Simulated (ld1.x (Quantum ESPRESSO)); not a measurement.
# An RRKJ potential for Zn, from input to tests, part 2 of 2

Task: generate the file, and judge it by its errors in other configurations, its logarithmic derivatives, its ghosts and its cutoff.

ld1.x (Quantum ESPRESSO) 7.5; PBE, scalar-relativistic. The steps go on from the part before.

## 3. Transferability test

Zn.test.in

```
 &input
   title='Zn', zed=30., rel=1, dft='PBE', iswitch=2,
   config='[Ar] 3d10 4s1 4p0 4f-2'
 /
 &test
   file_pseudo='Zn.UPF', nconf=8,
   configts(1)='3p6 3d10 4s1 4p0',
   configts(2)='3p6 3d10 4s2 4p0',
   configts(3)='3p6 3d10 4s0 4p0',
   configts(4)='3p6 3d9 4s0 4p0',
   configts(5)='3p6 3d10 4s1 4p1',
   configts(6)='3p6 3d10 4s0 4p2',
   configts(7)='3p6 3d10 4s1.5 4p0',
   configts(8)='3p5 3d10 4s2 4p0'
 /
```

On the command line:

```
$ ld1.x < Zn.test.in > Zn.test.out
```

Zn.test.out, the pseudopotential blocks, each with the warnings that came before it:

```text
     Warning: convergence not achieved
     Warning: n=2, l=1 expected 0 nodes, found 1
     Warning: n=3, l=2 expected 0 nodes, found 1
     ---------------------- Testing the pseudopotential ----------------------

     Zn
     scalar relativistic calculation

     atomic number is 30.00   valence charge is 18.00
     dft =PBE   lsd =0 sic =0 latt =0  beta=0.20 tr2=1.0E-14
     mesh =1201 r(mesh) =  99.36527 xmin = -7.00 dx = 0.01250

     n l     nl             e AE (Ry)        e PS (Ry)    De AE-PS (Ry)
     2 1     3P   1( 6.00)       -6.84159       -6.84158       -0.00000
     3 2     3D   1(10.00)       -1.45234       -1.45234        0.00000
     1 0     4S   1( 1.00)       -1.02881       -1.02880       -0.00000
     3 1     4P   1( 0.00)       -0.57164       -0.49608       -0.07556  !

     eps = 2.2E-12  iter =201

     Etot =   -3591.314101 Ry,   -1795.657050 Ha,  -48862.317563 eV
     Etotps =  -342.262376 Ry,    -171.131188 Ha,   -4656.716855 eV

     Ekin =     239.215935 Ry,     119.607968 Ha,    3254.698605 eV
     Encl =    -554.676363 Ry,    -277.338182 Ha,   -7546.756383 eV
     Ehrt =     296.044926 Ry,     148.022463 Ha,    4027.896410 eV
     Ecxc =     -34.402151 Ry,     -17.201076 Ha,    -468.065114 eV
     Epseu=    -288.444722 Ry,    -144.222361 Ha,   -3924.490374 eV

     ---------------------- End of pseudopotential test ----------------------

     Warning: convergence not achieved
     ---------------------- Testing the pseudopotential ----------------------

     Zn
     scalar relativistic calculation

     atomic number is 30.00   valence charge is 18.00
     dft =PBE   lsd =0 sic =0 latt =0  beta=0.20 tr2=1.0E-14
     mesh =1201 r(mesh) =  99.36527 xmin = -7.00 dx = 0.01250

     n l     nl             e AE (Ry)        e PS (Ry)    De AE-PS (Ry)
     2 1     3P   1( 6.00)       -6.12995       -6.13653        0.00658  !
     3 2     3D   1(10.00)       -0.74529       -0.74887        0.00359
     1 0     4S   1( 2.00)       -0.43941       -0.43935       -0.00006
     3 1     4P   1( 0.00)       -0.08200       -0.05057       -0.03143  !

     eps = 5.8E-13  iter =201

     Etot =   -3592.040867 Ry,   -1796.020433 Ha,  -48872.205716 eV
     Etotps =  -342.989163 Ry,    -171.494581 Ha,   -4666.605293 eV
     dEtot_ae =      -0.726766 Ry
     dEtot_ps =      -0.726787 Ry,   Delta E=       0.000021 Ry

     Ekin =     238.243607 Ry,     119.121803 Ha,    3241.469403 eV
     Encl =    -567.675037 Ry,    -283.837519 Ha,   -7723.612352 eV
     Ehrt =     308.309667 Ry,     154.154834 Ha,    4194.766717 eV
     Ecxc =     -34.792682 Ry,     -17.396341 Ha,    -473.378554 eV
     Epseu=    -287.074717 Ry,    -143.537359 Ha,   -3905.850508 eV

     ---------------------- End of pseudopotential test ----------------------

     ---------------------- Testing the pseudopotential ----------------------

     Zn
     scalar relativistic calculation

     atomic number is 30.00   valence charge is 18.00
     dft =PBE   lsd =0 sic =0 latt =0  beta=0.20 tr2=1.0E-14
     mesh =1201 r(mesh) =  99.36527 xmin = -7.00 dx = 0.01250

     n l     nl             e AE (Ry)        e PS (Ry)    De AE-PS (Ry)
     2 1     3P   1( 6.00)       -7.66650       -7.65992       -0.00658  !
     3 2     3D   1(10.00)       -2.26787       -2.26496       -0.00292
     1 0     4S   1( 0.00)       -1.69262       -1.69327        0.00065
     3 1     4P   1( 0.00)       -1.15083       -1.02507       -0.12576  !

     eps = 7.4E-15  iter = 12

     Etot =   -3589.958585 Ry,   -1794.979293 Ha,  -48843.874834 eV
     Etotps =  -340.906500 Ry,    -170.453250 Ha,   -4638.269223 eV
     dEtot_ae =       1.355516 Ry
     dEtot_ps =       1.355876 Ry,   Delta E=      -0.000360 Ry

     Ekin =     240.550158 Ry,     120.275079 Ha,    3272.851637 eV
     Encl =    -539.625871 Ry,    -269.812936 Ha,   -7341.984007 eV
     Ehrt =     282.560321 Ry,     141.280161 Ha,    3844.429019 eV
     Ecxc =     -33.990228 Ry,     -16.995114 Ha,    -462.460605 eV
     Epseu=    -290.400881 Ry,    -145.200440 Ha,   -3951.105266 eV

     ---------------------- End of pseudopotential test ----------------------

     ---------------------- Testing the pseudopotential ----------------------

     Zn
     scalar relativistic calculation

     atomic number is 30.00   valence charge is 18.00
     dft =PBE   lsd =0 sic =0 latt =0  beta=0.20 tr2=1.0E-14
     mesh =1201 r(mesh) =  99.36527 xmin = -7.00 dx = 0.01250

     n l     nl             e AE (Ry)        e PS (Ry)    De AE-PS (Ry)
     2 1     3P   1( 6.00)       -9.19206       -9.25711        0.06505  !
     3 2     3D   1( 9.00)       -3.72772       -3.77463        0.04692  !
     1 0     4S   1( 0.00)       -2.61361       -2.62046        0.00685  !
     3 1     4P   1( 0.00)       -1.95828       -1.73683       -0.22145  !

     eps = 4.0E-16  iter = 12

     Etot =   -3586.979404 Ry,   -1793.489702 Ha,  -48803.341013 eV
     Etotps =  -337.906780 Ry,    -168.953390 Ha,   -4597.455955 eV
     dEtot_ae =       4.334696 Ry
     dEtot_ps =       4.355596 Ry,   Delta E=      -0.020899 Ry

     Ekin =     233.324418 Ry,     116.662209 Ha,    3174.540433 eV
     Encl =    -514.585705 Ry,    -257.292853 Ha,   -7001.295194 eV
     Ehrt =     258.180735 Ry,     129.090367 Ha,    3512.727848 eV
     Ecxc =     -32.455338 Ry,     -16.227669 Ha,    -441.577373 eV
     Epseu=    -282.370889 Ry,    -141.185445 Ha,   -3841.851668 eV

     ---------------------- End of pseudopotential test ----------------------

     Warning: convergence not achieved
     ---------------------- Testing the pseudopotential ----------------------

     Zn
     scalar relativistic calculation

     atomic number is 30.00   valence charge is 18.00
     dft =PBE   lsd =0 sic =0 latt =0  beta=0.20 tr2=1.0E-14
     mesh =1201 r(mesh) =  99.36527 xmin = -7.00 dx = 0.01250

     n l     nl             e AE (Ry)        e PS (Ry)    De AE-PS (Ry)
     2 1     3P   1( 6.00)       -6.29548       -6.35715        0.06166  !
     3 2     3D   1(10.00)       -0.90727       -0.96726        0.05999  !
     1 0     4S   1( 1.00)       -0.54398       -0.58381        0.03983  !
     3 1     4P   1( 1.00)       -0.15440       -0.13636       -0.01804  !

     eps = 2.2E-12  iter =201

     Etot =   -3591.667036 Ry,   -1795.833518 Ha,  -48867.119490 eV
     Etotps =  -342.570743 Ry,    -171.285372 Ha,   -4660.912403 eV
     dEtot_ae =      -0.352935 Ry
     dEtot_ps =      -0.308367 Ry,   Delta E=      -0.044568 Ry

     Ekin =     239.361982 Ry,     119.680991 Ha,    3256.685671 eV
     Encl =    -563.522201 Ry,    -281.761101 Ha,   -7667.110138 eV
     Ehrt =     304.487837 Ry,     152.243918 Ha,    4142.768064 eV
     Ecxc =     -34.634542 Ry,     -17.317271 Ha,    -471.226949 eV
     Epseu=    -288.263818 Ry,    -144.131909 Ha,   -3922.029051 eV

     ---------------------- End of pseudopotential test ----------------------

     ---------------------- Testing the pseudopotential ----------------------

     Zn
     scalar relativistic calculation

     atomic number is 30.00   valence charge is 18.00
     dft =PBE   lsd =0 sic =0 latt =0  beta=0.20 tr2=1.0E-14
     mesh =1201 r(mesh) =  99.36527 xmin = -7.00 dx = 0.01250

     n l     nl             e AE (Ry)        e PS (Ry)    De AE-PS (Ry)
     2 1     3P   1( 6.00)       -6.43349       -6.54754        0.11405  !
     3 2     3D   1(10.00)       -1.04121       -1.15392        0.11271  !
     1 0     4S   1( 0.00)       -0.62419       -0.69504        0.07085  !
     3 1     4P   1( 2.00)       -0.21038       -0.20097       -0.00941  !

     eps = 7.0E-15  iter = 16

     Etot =   -3591.264871 Ry,   -1795.632436 Ha,  -48861.647761 eV
     Etotps =  -342.099333 Ry,    -171.049666 Ha,   -4654.498536 eV
     dEtot_ae =       0.049230 Ry
     dEtot_ps =       0.163043 Ry,   Delta E=      -0.113814 Ry

     Ekin =     240.697685 Ry,     120.348843 Ha,    3274.858839 eV
     Encl =    -559.964467 Ry,    -279.982233 Ha,   -7618.704694 eV
     Ehrt =     301.289694 Ry,     150.644847 Ha,    4099.255111 eV
     Ecxc =     -34.525024 Ry,     -17.262512 Ha,    -469.736880 eV
     Epseu=    -289.597221 Ry,    -144.798610 Ha,   -3940.170913 eV

     ---------------------- End of pseudopotential test ----------------------

     Warning: convergence not achieved
     ---------------------- Testing the pseudopotential ----------------------

     Zn
     scalar relativistic calculation

     atomic number is 30.00   valence charge is 18.00
     dft =PBE   lsd =0 sic =0 latt =0  beta=0.20 tr2=1.0E-14
     mesh =1201 r(mesh) =  99.36527 xmin = -7.00 dx = 0.01250

     n l     nl             e AE (Ry)        e PS (Ry)    De AE-PS (Ry)
     2 1     3P   1( 6.00)       -6.46974       -6.47324        0.00350
     3 2     3D   1(10.00)       -1.08333       -1.08520        0.00187
     1 0     4S   1( 1.50)       -0.72323       -0.72317       -0.00007
     3 1     4P   1( 0.00)       -0.31180       -0.25802       -0.05378  !

     eps = 3.0E-12  iter =201

     Etot =   -3591.751244 Ry,   -1795.875622 Ha,  -48868.265197 eV
     Etotps =  -342.699543 Ry,    -171.349772 Ha,   -4662.664819 eV
     dEtot_ae =      -0.437143 Ry
     dEtot_ps =      -0.437167 Ry,   Delta E=       0.000024 Ry

     Ekin =     238.680281 Ry,     119.340140 Ha,    3247.410653 eV
     Encl =    -561.468004 Ry,    -280.734002 Ha,   -7639.161365 eV
     Ehrt =     302.370303 Ry,     151.185152 Ha,    4113.957556 eV
     Ecxc =     -34.602283 Ry,     -17.301141 Ha,    -470.788037 eV
     Epseu=    -287.679840 Ry,    -143.839920 Ha,   -3914.083625 eV

     ---------------------- End of pseudopotential test ----------------------

     ---------------------- Testing the pseudopotential ----------------------

     Zn
     scalar relativistic calculation

     atomic number is 30.00   valence charge is 18.00
     dft =PBE   lsd =0 sic =0 latt =0  beta=0.20 tr2=1.0E-14
     mesh =1201 r(mesh) =  99.36527 xmin = -7.00 dx = 0.01250

     n l     nl             e AE (Ry)        e PS (Ry)    De AE-PS (Ry)
     2 1     3P   1( 5.00)       -7.45107       -7.53356        0.08249  !
     3 2     3D   1(10.00)       -1.99155       -2.04984        0.05828  !
     1 0     4S   1( 2.00)       -1.17481       -1.16990       -0.00492
     3 1     4P   1( 0.00)       -0.66241       -0.55474       -0.10767  !

     eps = 9.9E-15  iter = 45

     Etot =   -3585.276624 Ry,   -1792.638312 Ha,  -48780.173503 eV
     Etotps =  -336.179440 Ry,    -168.089720 Ha,   -4573.954294 eV
     dEtot_ae =       6.037477 Ry
     dEtot_ps =       6.082936 Ry,   Delta E=      -0.045459 Ry

     Ekin =     240.174936 Ry,     120.087468 Ha,    3267.746480 eV
     Encl =    -545.947128 Ry,    -272.973564 Ha,   -7427.989080 eV
     Ehrt =     285.735093 Ry,     142.867547 Ha,    3887.623995 eV
     Ecxc =     -33.373482 Ry,     -16.686741 Ha,    -454.069357 eV
     Epseu=    -282.768860 Ry,    -141.384430 Ha,   -3847.266331 eV

     ---------------------- End of pseudopotential test ----------------------
```

Excitation and ionisation energies from 3p6 3d10 4s1 4p0, with the error of the potential. A star marks tests that logged a warning. The frozen-core shift comes from a second all-electron run, not shown, with the core orbitals held at their reference shape; it is that run's ΔE less the relaxed one.

| valence configuration | charge | ΔE all-electron (eV) | error AE − PS (meV) | frozen-core shift (meV) |
| --- | --- | --- | --- | --- |
| 3p6 3d10 4s2 4p0 * | 0 | -9.888 | +0.3 | -1.1 |
| 3p6 3d10 4s0 4p0 | +2 | 18.443 | -4.9 | +2.5 |
| 3p6 3d9 4s0 4p0 | +3 | 58.977 | -284 | +21 |
| 3p6 3d10 4s1 4p1 * | 0 | -4.802 | -606 | -0.6 |
| 3p6 3d10 4s0 4p2 | 0 | 0.670 | -1549 | +0.1 |
| 3p6 3d10 4s1.5 4p0 * | +0.5 | -5.948 | +0.3 | -0.7 |
| 3p5 3d10 4s2 4p0 | +1 | 82.144 | -619 | +57 |

## 4. Does it scatter like the atom?

Taken from the files of the generation run. The phase is arctan(r·u′/u) with u = r·R, unwrapped, with energies in Ry. A pole is an energy at which the radial function vanishes at the test radius. The pseudo phase is shifted by a multiple of π to meet the all-electron one at the reference energy. Levels narrower than the energy grid can be missing from the poles. The last column is the largest difference on the grid between −1 and +1 Ry.

| channel | radius (bohr) | reference (Ry) | poles AE | poles PS | window around the reference with phases within 0.05 rad (Ry) | largest difference near zero (rad) |
| --- | --- | --- | --- | --- | --- | --- |
| s | 1.60 | -1.03 | none | 3.72 | -8.9 to 0.2 | 0.118 |
| p | 1.60 | -6.84 | -6.59 | -6.58 | -7.0 to -3.2 | 0.480 |
| d | 1.60 | -1.45 | -0.81 | -0.73 | -1.8 to 0.0 | 0.078 |
| f | 1.60 | 0.40 | none | none | below 5.0 | 0.000 |

Phases (rad) along the scan:

```csv
E (Ry),p AE,p PS,d AE,d PS
-9.00,1.302,1.314,1.357,1.364
-8.52,1.276,1.291,1.351,1.358
-8.04,1.232,1.251,1.344,1.352
-7.56,1.120,1.147,1.336,1.345
-7.08,0.043,0.110,1.327,1.337
-6.60,-1.565,-1.559,1.317,1.328
-6.12,-1.703,-1.690,1.306,1.318
-5.64,-1.755,-1.737,1.292,1.306
-5.16,-1.788,-1.765,1.276,1.292
-4.68,-1.814,-1.786,1.256,1.274
-4.20,-1.837,-1.804,1.231,1.252
-3.72,-1.861,-1.820,1.196,1.221
-3.24,-1.886,-1.836,1.143,1.173
-2.76,-1.913,-1.853,1.052,1.090
-2.28,-1.946,-1.871,0.842,0.893
-1.80,-1.984,-1.890,0.027,0.077
-1.32,-2.031,-1.911,-1.228,-1.225
-0.84,-2.091,-1.936,-1.560,-1.538
-0.36,-2.171,-1.963,-1.688,-1.651
0.12,-2.279,-1.996,-1.766,-1.714
0.60,-2.434,-2.034,-1.826,-1.757
1.08,-2.659,-2.080,-1.882,-1.792
1.56,-2.976,-2.137,-1.941,-1.823
2.04,-3.357,-2.208,-2.010,-1.854
2.52,-3.711,-2.299,-2.098,-1.885
3.00,-3.977,-2.417,-2.216,-1.918
3.48,-4.161,-2.573,-2.388,-1.955
3.96,-4.288,-2.776,-2.646,-1.997
4.44,-4.379,-3.027,-3.017,-2.047
4.92,-4.447,-3.304,-3.449,-2.108
```

## 5. Cutoff and ghost test in a Bessel basis

This step uses the generator's waves and projectors in a separate script. Basis: spherical Bessel functions vanishing at 20 bohr, q² up to the cutoff; potential fixed at the reference.

All-electron valence levels (Ry): 3p -6.8416, 4p -0.5716, 3d -1.4523, 4s -1.0288. The lowest levels of each channel (Ry) by cutoff; the last column sums, over occupied levels, occupation times the distance from the level at 400 Ry. A positive value at high cutoff is not a bound level.

```csv
cutoff (Ry),p #1,p #2,d #1,f #1,s #1,Σ f·Δε (mRy)
8,-0.9761,-0.2420,-0.1899,-0.0495,-0.9923,47854.6
21,-2.9891,-0.4402,-0.1901,-0.0495,-1.0094,35757.3
45,-6.3880,-0.4910,-0.1970,-0.0495,-1.0262,15278.6
90,-6.8392,-0.4960,-1.1764,-0.0495,-1.0285,2775.2
160,-6.8415,-0.4961,-1.4517,-0.0495,-1.0288,8.0
230,-6.8416,-0.4961,-1.4523,-0.0495,-1.0288,1.0
300,-6.8417,-0.4961,-1.4524,-0.0495,-1.0288,0.2
400,-6.8417,-0.4961,-1.4524,-0.0495,-1.0288,0.0
```

The sum stays within 10 mRy from 160 Ry and within 1 mRy from 230 Ry. The sum leaves out empty levels, which can need more. Ghost test: no level below the all-electron spectrum of its channel (p, d, f, s tested).

## 6. Summary of results

This closing draws on all 2 parts.

| quantity | value |
| --- | --- |
| cutoffs for 10 and 1 mRy, occupied levels | 160 Ry and 230 Ry |
| bound ghosts | none found |
| largest test error (AE − PS) | -1549 meV, for 3p6 3d10 4s0 4p2 |
| largest phase difference near zero energy, channels read | 0.480 rad |

What this shows: By total energies transferability is poor: the largest error is 1549 meV on 0.7 eV, for 3p6 3d10 4s0 4p2. Freezing the core alone would shift it much less, so the error comes from the pseudisation. It counts as very hard, with 160 Ry needed at the looser tolerance. The slowest occupied level is 3d: taken alone it needs 160 Ry to come within 1 mRy, against 100 Ry for 3p. The Bessel-basis test finds no level below the valence levels. Of the channels read, p scatters worst near zero energy, by up to 0.48 rad.

The calculation behind this took 5.2 s of wall time on one thread (processor not recorded).
